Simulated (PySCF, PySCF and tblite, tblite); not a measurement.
# C9H9N: a path driven as a shift of bonds, and NMR exchange

How fast is a shift of bonds in C9H9N (`N#CCC1=CC=CC=CC1`), and when do the exchanging lines merge?

Computed with tblite 0.8.0 (tight binding) and PySCF 2.14.0 (DFT, with response routines of our own); each step states its level. Atoms count from 0 throughout.

## 1. The molecule as given

19 atoms, charge 0, multiplicity 1; geometry from: force field or distance geometry start.

Bonds of the start (Å): C1–C2 1.46, C2–C3 1.53, C2–H10 1.10, C2–H11 1.09, C3–C4 1.36, C3–C9 1.51, C4–C5 1.45, C4–H12 1.09, C5–C6 1.34, C5–H13 1.09, C6–C7 1.45, C6–H14 1.09, C7–C8 1.34, C7–H15 1.10, C8–C9 1.49, C8–H16 1.09, C9–H17 1.10, C9–H18 1.10, N0–C1 1.17.

## 2. GFN2-xTB relaxation, start minimum

Job settings and geometry (Å):

```
{"job": {"xc": "GFN2-xTB", "basis": "xTB", "kind": "relax"}, "charge": 0, "multiplicity": 1}
N      2.936700     0.594700     2.335500
C      2.611400     0.143600     1.306400
C      2.260000    -0.437500     0.013300
C      0.765700    -0.297400    -0.268600
C     -0.025500    -1.399100    -0.273000
C     -1.447000    -1.417200    -0.569900
C     -2.335600    -0.463100    -0.260500
C     -2.057400     0.786800     0.419900
C     -0.927200     1.488400     0.291900
C      0.260400     1.099500    -0.523700
H      2.804700     0.066000    -0.792200
H      2.558500    -1.488400    -0.015300
H      0.399700    -2.380900    -0.090600
H     -1.798900    -2.326600    -1.047700
H     -3.386900    -0.632300    -0.494600
H     -2.875300     1.179600     1.038200
H     -0.860600     2.445400     0.818800
H      0.049200     1.220500    -1.596700
H      1.058500     1.827100    -0.298600
```

Launch:

```bash
$ OMP_NUM_THREADS=1 python ens_run.py task.json out
```

The driver reads the study from task.json and runs its stages one after another.

Output:

```text
step      E/eV     max force
  0    -725.88638    3.276
  1    -725.71401    9.818
  2    -725.96457    1.004
  3    -725.97878    0.597
  4    -725.99382    0.352
  5    -726.00917    0.393
  6    -726.01281    0.234
  7    -726.01866    0.321
  8    -726.02412    0.413
  9    -726.03097    0.327
 10    -726.03619    0.188
 11    -726.04074    0.175
 12    -726.04568    0.283
 13    -726.05104    0.298
 14    -726.05557    0.177
 15    -726.05860    0.144
 16    -726.06099    0.137
 17    -726.06378    0.183
 18    -726.06681    0.173
 19    -726.06951    0.122
 20    -726.07186    0.124
 21    -726.07432    0.132
 22    -726.07714    0.155
 23    -726.08023    0.160
 24    -726.08308    0.121
 25    -726.08561    0.107
 26    -726.08847    0.121
 27    -726.09252    0.176
 28    -726.09810    0.217
 29    -726.10435    0.214
 30    -726.11008    0.179
 31    -726.11536    0.152
 32    -726.12055    0.148
 33    -726.12522    0.154
 34    -726.12811    0.112
 35    -726.12941    0.096
 36    -726.13016    0.090
 37    -726.13097    0.123
 38    -726.13199    0.076
 39    -726.13348    0.073
 40    -726.13398    0.070
 41    -726.13479    0.078
 42    -726.13547    0.063
 43    -726.13627    0.061
 44    -726.13700    0.074
 45    -726.13773    0.071
 46    -726.13842    0.055
 47    -726.13911    0.076
 48    -726.13986    0.082
 49    -726.14069    0.086
 50    -726.14149    0.071
 51    -726.14212    0.066
 52    -726.14256    0.047
 53    -726.14292    0.052
 54    -726.14329    0.048
 55    -726.14369    0.046
 56    -726.14406    0.038
 57    -726.14434    0.037
 58    -726.14456    0.032
 59    -726.14473    0.030
 60    -726.14488    0.029
 61    -726.14502    0.027
 62    -726.14514    0.023
 63    -726.14526    0.027
 64    -726.14536    0.025
 65    -726.14541    0.072
 66    -726.14546    0.038
 67    -726.14549    0.016
 68    -726.14551    0.011
 69    -726.14553    0.013
 70    -726.14555    0.012
 71    -726.14556    0.008
 72    -726.14556    0.007
 73    -726.14557    0.008
 74    -726.14558    0.007
 75    -726.14559    0.006
 76    -726.14559    0.005
 77    -726.14560    0.004
 78    -726.14560    0.004
 79    -726.14560    0.003
 80    -726.14560    0.004
 81    -726.14561    0.004
 82    -726.14561    0.003
 83    -726.14561    0.004
 84    -726.14561    0.005
 85    -726.14562    0.006
 86    -726.14562    0.008
 87    -726.14563    0.007
 88    -726.14564    0.006
 89    -726.14564    0.006
 90    -726.14565    0.009
 91    -726.14565    0.009
 92    -726.14566    0.007
 93    -726.14566    0.006
 94    -726.14567    0.006
 95    -726.14567    0.007
 96    -726.14568    0.004
 97    -726.14568    0.005
 98    -726.14569    0.009
 99    -726.14570    0.014
100    -726.14571    0.015
101    -726.14573    0.011
102    -726.14575    0.010
103    -726.14576    0.013
104    -726.14578    0.015
105    -726.14579    0.009
106    -726.14580    0.009
107    -726.14581    0.011
108    -726.14582    0.013
109    -726.14583    0.010
110    -726.14583    0.005
111    -726.14584    0.005
112    -726.14584    0.006
113    -726.14585    0.006
114    -726.14585    0.004
115    -726.14585    0.004
116    -726.14585    0.004
117    -726.14586    0.003
118    -726.14586    0.003
119    -726.14586    0.004
120    -726.14586    0.003
```

Relaxing gained 0.259 eV and moved the atoms by 0.32 Å on average (rms).

## 3. Relaxed scan, to the middle

Job settings and geometry (Å):

```
{"job": {"xc": "GFN2-xTB", "basis": "xTB", "coordinate": [["d", [17, 9], 1], ["d", [17, 5], -1]], "kind": "drive"}, "charge": 0, "multiplicity": 1}
N      2.440348     0.944214     2.308656
C      2.345947     0.339158     1.343649
C      2.196923    -0.408742     0.118743
C      0.766658    -0.316509    -0.349283
C     -0.028563    -1.392936    -0.441896
C     -1.436900    -1.347144    -0.713435
C     -2.274645    -0.380352    -0.278088
C     -1.875949     0.743538     0.521323
C     -0.698274     1.369527     0.414442
C      0.244883     1.044473    -0.700501
H      2.876598     0.018989    -0.627115
H      2.483032    -1.446940     0.306701
H      0.390215    -2.380112    -0.288348
H     -1.860536    -2.226276    -1.182417
H     -3.339184    -0.521837    -0.415261
H     -2.586426     1.070604     1.269240
H     -0.399643     2.122970     1.128076
H     -0.299920     0.997688    -1.648255
H      1.045634     1.778938    -0.773694
```

Output:

```text
point  coordinate     E/eV
  0     -1.530     -726.13483
  1     -1.385     -726.10276
  2     -1.242     -726.04581
  3     -1.101     -725.96058
  4     -0.960     -725.84464
  5     -0.820     -725.69584
  6     -0.677     -725.51362
  7     -0.529     -725.30331
  8     -0.370     -725.08072
  9     -0.195     -724.88582
 10     -0.003     -724.79301
```

The highest point is number 10, 30.9 kcal/mol above the first.

## 4. Relaxed scan, from the middle, back

Job settings and geometry (Å):

```
{"job": {"xc": "GFN2-xTB", "basis": "xTB", "coordinate": [["d", [17, 9], 1], ["d", [17, 5], -1]], "kind": "drive"}, "charge": 0, "multiplicity": 1}
N      2.340372     0.973677     2.397941
C      2.309661     0.343644     1.444863
C      2.240017    -0.433614     0.231726
C      0.846844    -0.385749    -0.323669
C      0.012279    -1.392254    -0.535481
C     -1.311917    -0.938552    -1.042465
C     -2.169948    -0.400953    -0.055640
C     -1.764204     0.671354     0.721990
C     -0.659018     1.416468     0.351636
C      0.230012     0.938812    -0.640245
H      2.946453    -0.004803    -0.488233
H      2.531061    -1.464713     0.445710
H      0.192167    -2.434588    -0.333022
H     -1.771223    -1.577951    -1.792255
H     -3.211364    -0.693265    -0.026280
H     -2.430391     1.058098     1.478992
H     -0.585327     2.436844     0.701362
H     -0.706433     0.268559    -1.450161
H      0.897225     1.674523    -1.082767
```

Output:

```text
point  coordinate     E/eV
  0     -0.202     -724.89183
  1     -0.382     -725.09725
  2     -0.543     -725.32588
  3     -0.694     -725.53872
  4     -0.840     -725.72030
  5     -0.983     -725.86564
  6     -1.127     -725.97972
  7     -1.272     -726.05966
```

## 5. Relaxed scan, from the middle, on

job is that of step 4.

Output:

```text
point  coordinate     E/eV
  0      0.191     -724.86736
  1      0.373     -725.05550
  2      0.536     -725.27457
  3      0.689     -725.48379
  4      0.836     -725.66329
  5      0.981     -725.80896
  6      1.126     -725.92058
  7      1.272     -726.00017
```

## 6. Nudged elastic band, leg 1

Job settings and geometry (Å):

```
{"job": {"xc": "GFN2-xTB", "basis": "xTB", "kind": "neb"}, "charge": 0, "multiplicity": 1}
N      2.428519     0.891452     2.328905
C      2.337408     0.312369     1.347795
C      2.192852    -0.404504     0.103875
C      0.760333    -0.311811    -0.356966
C     -0.037155    -1.387498    -0.438765
C     -1.447651    -1.341263    -0.698223
C     -2.280466    -0.371049    -0.260871
C     -1.873803     0.755988     0.529977
C     -0.696284     1.379940     0.410595
C      0.237593     1.048283    -0.710112
H      2.867676     0.047100    -0.631971
H      2.486980    -1.444909     0.265219
H      0.381505    -2.374541    -0.284131
H     -1.876320    -2.222623    -1.158380
H     -3.346260    -0.511917    -0.388479
H     -2.577647     1.087089     1.282362
H     -0.390961     2.136123     1.118431
H     -0.314683     0.997745    -1.653378
H      1.038554     1.781441    -0.793110
```

Output:

```text
image   E - E0 / eV
  0       0.0000
  1       0.0768
  2       0.4477
  3       1.3532
  4       0.3288
  5       0.0731
  6       0.0567
```

The highest point is number 3, 31.2 kcal/mol above the first.

## 7. Saddle search, leg 1

Job settings and geometry (Å):

```
{"job": {"xc": "GFN2-xTB", "basis": "xTB", "kind": "saddle"}, "charge": 0, "multiplicity": 1}
N      2.328915     0.978380     2.381176
C      2.304614     0.341917     1.432344
C      2.244170    -0.441820     0.222564
C      0.851005    -0.393573    -0.334456
C      0.010931    -1.396115    -0.544615
C     -1.312265    -0.930450    -1.046682
C     -2.165619    -0.402120    -0.047391
C     -1.755054     0.664786     0.731237
C     -0.648147     1.409575     0.358190
C      0.239731     0.937474    -0.634143
H      2.953260    -0.014222    -0.495907
H      2.538550    -1.470435     0.444265
H      0.186359    -2.439812    -0.342934
H     -1.779920    -1.562987    -1.797182
H     -3.203950    -0.703342    -0.004939
H     -2.416875     1.048955     1.493252
H     -0.574317     2.430270     0.705540
H     -0.709982     0.269068    -1.446448
H      0.908593     1.674452    -1.073871
```

Output:

```text
step      E/eV     max force
  0    -724.79257   0.0885
  1    -724.79402   0.1548
  2    -724.79353   0.0422
  3    -724.79412   0.0700
  4    -724.79448   0.0924
  5    -724.79472   0.0899
  6    -724.79485   0.0233
  7    -724.79487   0.0125
  8    -724.79487   0.0036
lowest wavenumbers (cm-1): -1421.0 32.1 70.5 183.1 256.0 314.9
```

Point group C1; 1 imaginary mode, 1421i cm⁻¹, carried by H17. Steps downhill from it reached both ends.

## 8. Shieldings, start: PBE0/pcSseg-1

Job settings and geometry (Å):

```
{"job": {"kind": "nmr", "xc": "PBE0", "basis": "pcSseg-1", "pop": false}, "charge": 0, "multiplicity": 1}
N      2.440348     0.944214     2.308656
C      2.345947     0.339158     1.343649
C      2.196923    -0.408742     0.118743
C      0.766658    -0.316509    -0.349283
C     -0.028563    -1.392936    -0.441896
C     -1.436900    -1.347144    -0.713435
C     -2.274645    -0.380352    -0.278088
C     -1.875949     0.743538     0.521323
C     -0.698274     1.369527     0.414442
C      0.244883     1.044473    -0.700501
H      2.876598     0.018989    -0.627115
H      2.483032    -1.446940     0.306701
H      0.390215    -2.380112    -0.288348
H     -1.860536    -2.226276    -1.182417
H     -3.339184    -0.521837    -0.415261
H     -2.586426     1.070604     1.269240
H     -0.399643     2.122970     1.128076
H     -0.299920     0.997688    -1.648255
H      1.045634     1.778938    -0.773694
```

Output:

```text
coarse grid: 16416 points
cycle   1  E = -402.3931321999  dE =  1.672e+00  |g| = 5.326e-01  |ddm| = 4.203e+00
cycle   2  E = -402.2357353567  dE =  1.574e-01  |g| = 1.007e+00  |ddm| = 1.371e+00
cycle   3  E = -402.4612287721  dE = -2.255e-01  |g| = 1.781e-01  |ddm| = 8.760e-01
cycle   4  E = -402.4684227425  dE = -7.194e-03  |g| = 4.620e-02  |ddm| = 1.857e-01
cycle   5  E = -402.4688947166  dE = -4.720e-04  |g| = 1.155e-02  |ddm| = 6.011e-02
cycle   6  E = -402.4689197178  dE = -2.500e-05  |g| = 5.472e-03  |ddm| = 1.504e-02
cycle   7  E = -402.4689272978  dE = -7.580e-06  |g| = 1.317e-03  |ddm| = 5.944e-03
final grid: 160216 points
cycle   8  E = -402.5299949711  dE = -6.788e-05  |g| = 8.174e-03  |ddm| = 5.035e-02
cycle   9  E = -402.5299922053  dE =  2.766e-06  |g| = 8.917e-03  |ddm| = 1.781e-02
cycle  10  E = -402.5300128102  dE = -2.060e-05  |g| = 1.490e-03  |ddm| = 1.002e-02
cycle  11  E = -402.5300132498  dE = -4.397e-07  |g| = 6.139e-04  |ddm| = 1.624e-03
cycle  12  E = -402.5300133298  dE = -8.000e-08  |g| = 1.420e-04  |ddm| = 5.681e-04
cycle  13  E = -402.5300133323  dE = -2.427e-09  |g| = 9.827e-05  |ddm| = 1.961e-04
cycle  14  E = -402.5300133346  dE = -2.325e-09  |g| = 1.976e-05  |ddm| = 9.596e-05
cycle  15  E = -402.5300133347  dE = -9.425e-11  |g| = 2.342e-06  |ddm| = 1.712e-05
converged SCF energy = -402.5300133347

GIAO shielding tensors (ppm)
atom      isotropic    diamagn.    paramagn.     s11        s22        s33       span
  0 N      -29.977     340.249    -370.226   -202.728   -180.167    292.962    495.690
  1 C       62.259     261.735    -199.476    -59.593    -45.461    291.830    351.423
  2 C      159.572     247.101     -87.529    144.440    155.269    179.007     34.567
  3 C       56.160     263.412    -207.252    -24.867     31.026    162.321    187.188
  4 C       57.076     254.177    -197.101    -43.233     67.874    146.588    189.820
  5 C       52.101     255.094    -202.993    -58.478     48.883    165.897    224.375
  6 C       48.290     255.543    -207.253    -66.209     44.464    166.616    232.824
  7 C       55.007     255.268    -200.261    -54.581     60.310    159.292    213.873
  8 C       55.837     258.389    -202.552    -29.542     29.677    167.374    196.916
  9 C      150.178     247.613     -97.436    129.365    155.195    165.974     36.609
 10 H       28.380      27.464       0.915     24.973     26.886     33.280      8.307
 11 H       28.723      28.496       0.227     23.985     28.067     34.116     10.131
 12 H       25.293      32.852      -7.558     22.106     24.753     29.021      6.915
 13 H       24.782      30.038      -5.256     21.650     25.812     26.884      5.234
 14 H       24.610      29.636      -5.025     21.716     25.169     26.946      5.230
 15 H       25.085      30.921      -5.836     22.223     25.039     27.991      5.768
 16 H       26.048      33.400      -7.352     21.110     27.885     29.148      8.039
 17 H       30.122      31.301      -1.179     25.440     26.538     38.388     12.947
 18 H       28.479      32.426      -3.947     24.210     27.536     33.690      9.481
```

Run time: 42 s. Hardware: 1 thread of Arm Neoverse V2, shared host; peak memory 0.97 GiB.

In short: HOMO -6.77 eV, LUMO -1.18 eV; dipole 3.44 D.

## 9. Shieldings, saddle of leg 1: PBE0/pcSseg-1

Job settings and geometry (Å):

```
{"job": {"kind": "nmr", "xc": "PBE0", "basis": "pcSseg-1", "pop": false}, "charge": 0, "multiplicity": 1}
N      2.250495     0.770460     2.509859
C      2.263338     0.244420     1.495323
C      2.248711    -0.407993     0.208132
C      0.856401    -0.374690    -0.353041
C      0.022712    -1.389445    -0.528918
C     -1.313249    -0.950569    -1.018064
C     -2.149789    -0.396622    -0.019529
C     -1.734515     0.695354     0.722357
C     -0.642239     1.439001     0.308678
C      0.229301     0.941475    -0.686748
H      2.942459     0.122491    -0.453546
H      2.587999    -1.439802     0.329956
H      0.212189    -2.425897    -0.304495
H     -1.790143    -1.604926    -1.743522
H     -3.185018    -0.702273     0.049001
H     -2.385574     1.095168     1.485525
H     -0.571436     2.470414     0.624624
H     -0.725075     0.245798    -1.460701
H      0.883433     1.667636    -1.164892
```

Output:

```text
coarse grid: 16416 points
cycle   1  E = -402.3405118132  dE =  1.768e+00  |g| = 5.161e-01  |ddm| = 4.164e+00
cycle   2  E = -402.1975088352  dE =  1.430e-01  |g| = 9.686e-01  |ddm| = 1.305e+00
cycle   3  E = -402.4045300929  dE = -2.070e-01  |g| = 1.717e-01  |ddm| = 8.303e-01
cycle   4  E = -402.4110612027  dE = -6.531e-03  |g| = 5.039e-02  |ddm| = 1.853e-01
cycle   5  E = -402.4115624320  dE = -5.012e-04  |g| = 2.036e-02  |ddm| = 6.791e-02
cycle   6  E = -402.4116515761  dE = -8.914e-05  |g| = 8.863e-03  |ddm| = 2.679e-02
cycle   7  E = -402.4116727927  dE = -2.122e-05  |g| = 1.127e-03  |ddm| = 1.048e-02
cycle   8  E = -402.4116730796  dE = -2.869e-07  |g| = 3.237e-04  |ddm| = 1.308e-03
final grid: 160216 points
cycle   9  E = -402.4716767350  dE = -4.898e-05  |g| = 7.593e-03  |ddm| = 4.396e-02
cycle  10  E = -402.4716742367  dE =  2.498e-06  |g| = 8.321e-03  |ddm| = 1.686e-02
cycle  11  E = -402.4716919206  dE = -1.768e-05  |g| = 1.311e-03  |ddm| = 9.367e-03
cycle  12  E = -402.4716923033  dE = -3.826e-07  |g| = 4.925e-04  |ddm| = 1.695e-03
cycle  13  E = -402.4716923652  dE = -6.192e-08  |g| = 1.310e-04  |ddm| = 6.563e-04
cycle  14  E = -402.4716923686  dE = -3.353e-09  |g| = 7.573e-05  |ddm| = 1.866e-04
cycle  15  E = -402.4716923699  dE = -1.358e-09  |g| = 1.854e-05  |ddm| = 7.762e-05
cycle  16  E = -402.4716923700  dE = -7.060e-11  |g| = 7.037e-06  |ddm| = 1.783e-05
converged SCF energy = -402.4716923700

GIAO shielding tensors (ppm)
atom      isotropic    diamagn.    paramagn.     s11        s22        s33       span
  0 N      -31.852     339.744    -371.595   -198.077   -184.571    287.093    485.170
  1 C       64.212     260.358    -196.146    -55.568    -44.618    292.824    348.392
  2 C      165.987     245.621     -79.634    151.903    165.764    180.294     28.391
  3 C       46.029     262.550    -216.521    -34.958     49.733    123.312    158.270
  4 C       55.797     253.259    -197.462    -20.408     64.966    122.833    143.241
  5 C       79.933     256.339    -176.406     24.336     59.546    155.916    131.581
  6 C       35.492     253.906    -218.414    -62.666      2.971    166.171    228.837
  7 C       47.178     252.549    -205.371    -68.136     42.223    167.447    235.583
  8 C       33.626     254.358    -220.732    -64.491     -3.003    168.371    232.861
  9 C       78.566     252.213    -173.647     21.876     59.140    154.681    132.805
 10 H       28.700      26.884       1.816     24.821     27.248     34.031      9.209
 11 H       28.822      27.385       1.437     23.892     28.055     34.519     10.628
 12 H       26.844      33.518      -6.674     23.714     26.876     29.942      6.228
 13 H       25.550      31.730      -6.179     22.065     25.004     29.582      7.517
 14 H       24.087      30.033      -5.946     20.602     24.324     27.335      6.732
 15 H       24.058      30.203      -6.145     20.953     24.599     26.623      5.670
 16 H       23.924      31.680      -7.756     20.676     23.558     27.538      6.862
 17 H       26.180      24.684       1.495     14.453     26.791     37.295     22.842
 18 H       25.421      32.643      -7.223     23.299     24.858     28.105      4.806
```

It took 51 s on 1 thread of Arm Neoverse V2, shared host; peak memory 0.97 GiB.

This run: HOMO -7.05 eV, LUMO -1.22 eV; dipole 3.47 D.

Orbitals, density, ELF and potential are computed afterwards from the orbital file.

Frontier orbitals at PBE0/pcSseg-1, with the share of their density that lies nearest to each atom:

```
orbital  energy (eV)                                                  lies on
   HOMO        -7.05                       4 C atoms about 17 % each; H17 7 %
   LUMO        -1.22  C6, C8 about 19 % each; C5, C9 about 11 % each; H17 6 %
```

ELF in a plane through or near 6 of the atoms.

Ten even steps from '0' (0.00) to '9' (1.00):
```
0000000000000000000000000000
0000000000000000000000000000
0000000000000000000000000000
0000000000000000000000000000
0000023432000000015630000000
0000145654100110069983000000
0000256665200344489972000000
0001357887400478555610000000
0001367325400147516511100000
0000146668302101585489982000
0000003675446730260299994000
0000027897437865477568971000
0000069998114426655201100000
0000079997006986223200000000
0000005760029996002310000000
0000000000028994000100000000
0000000000001320000000000000
0000000000000000000000000000
0000000000000000000000000000
0000000000000000000000000000
```
The map spans 11.5 Å across and 10.2 Å up, centred on the molecule. Atoms in the plane (x, y in Å): C1 (-2.5, 0.7), C6 (2.1, -0.1), C7 (1.6, 1.2), H11 (-2.6, -1.4), H12 (-0.1, -2.3), H14 (3.1, -0.2).

log10 of the density (e/Å³) in the same plane.

Values, 10 rows by 14 columns:
```
-4.0 -4.0 -4.0 -4.0 -4.0 -4.0 -4.0 -4.0 -4.0 -4.0 -4.0 -4.0 -4.0 -4.0
-4.0 -4.0 -4.0 -3.9 -3.8 -4.0 -3.8 -3.4 -3.5 -3.6 -3.9 -4.0 -4.0 -4.0
-4.0 -4.0 -2.4 -1.6 -1.6 -2.2 -2.3 -1.8 -1.8 -1.4 -2.0 -3.0 -4.0 -4.0
-4.0 -3.0 -1.6 -0.5 -0.3 -1.2 -1.5 -0.8 -0.3  0.1 -1.0 -2.3 -3.7 -4.0
-4.0 -2.8 -1.4 -0.1  0.9 -0.7 -1.4 -0.8  0.1  0.2 -0.8 -1.5 -2.7 -4.0
-4.0 -3.2 -1.9 -0.6  0.1 -0.4 -0.4 -0.8 -0.6  0.5  0.2 -0.4 -2.1 -3.7
-4.0 -3.6 -2.1 -0.5  0.2 -0.8 -0.3  0.2 -0.3 -0.4 -1.1 -1.7 -2.9 -4.0
-4.0 -4.0 -3.0 -1.9 -1.6 -1.9 -0.6 -0.2 -1.2 -1.4 -2.0 -2.9 -4.0 -4.0
-4.0 -4.0 -4.0 -3.8 -3.6 -3.0 -2.1 -1.9 -2.6 -2.8 -3.2 -3.9 -4.0 -4.0
-4.0 -4.0 -4.0 -4.0 -4.0 -4.0 -4.0 -3.9 -4.0 -4.0 -4.0 -4.0 -4.0 -4.0
```
The map spans 11.5 Å across and 10.2 Å up, centred on the molecule. Atoms in the plane (x, y in Å): C1 (-2.5, 0.7), C6 (2.1, -0.1), C7 (1.6, 1.2), H11 (-2.6, -1.4), H12 (-0.1, -2.3), H14 (3.1, -0.2).

On the surface of density 0.002 e/bohr³ the electrostatic potential runs from -1.89 V near N0 to 1.26 V near H11.

(Continued in part 2 of 2.)
